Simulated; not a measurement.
# InP: the cost of one run

Computed with an electronic-structure code (DFT PBE+D3(BJ), scalar-relativistic, plane waves, PAW, unless a step's input says otherwise).

## Step 1: Starting point

It takes space group P3m1 (No. 156, trigonal). The conventional cell has a = 4.226 Å, b = 4.226 Å, c = 20.498 Å, α = 90.00°, β = 90.00°, γ = 120.00°. In (site symmetry 3m) has 3 P at 2.49 Å as nearest neighbours. P (site symmetry 3m) is surrounded by 3 In at 2.49 Å.

Coordinates:

```
In P
1.0
     4.22567    0.00000    0.00000
    -2.11284    3.65954    0.00000
     0.00000    0.00000   20.49800
In P
1 1
Cartesian
  0.0000 2.4397 10.4980
  2.1128 1.2198 10.0000
```

Free-standing sheet.

## Step 2: Relaxing the sheet and its cell in the plane

input.yaml reads:

```yaml
crystal:
  lattice:
    - [4.22567012, 0.0, 0.0]
    - [-2.11283506, 3.65953768, 0.0]
    - [0.0, 0.0, 20.4979998264]
  atoms:
    - { symbol: In, position: [0.33333333, 0.66666667, 0.5121475225] }
    - { symbol: P, position: [0.66666667, 0.33333333, 0.4878524775] }
basis:
  ecutwfc: 420.0
  fft_grid_basis: typed
kpoints:
  mp_grid: { grid: [9, 9, 1] }
hamiltonian:
  xc: pbe
  dispersion: d3bj
  pseudopotentials: { kind: paw }
scf:
  occupations: { method: gaussian, width: 0.05 }
output:
  forces: true
  eigenvalues: true
  stress: true
efield:
  axis: 3
  dipole_correction: true
  ramp_width: 0.04
relax:
  adjacent_minimum: "off"
  f_tol: 0.02
  max_steps: 60
  cell: { fix: [c, alpha, beta], stress_tol: 0.05 }
```

Command:

```console
> dft run input.yaml --threads 2 --pin off --max-ram 4423MiB --backend cpu --events-out ev --progress --plain --runs-dir out
```

Q: Estimate wall time and peak memory on 2 threads of Intel Xeon Platinum 8259CL at 2.50GHz (Skylake/Cascade Lake), shared host.

About 14 s, with a peak of 0.56 GiB.
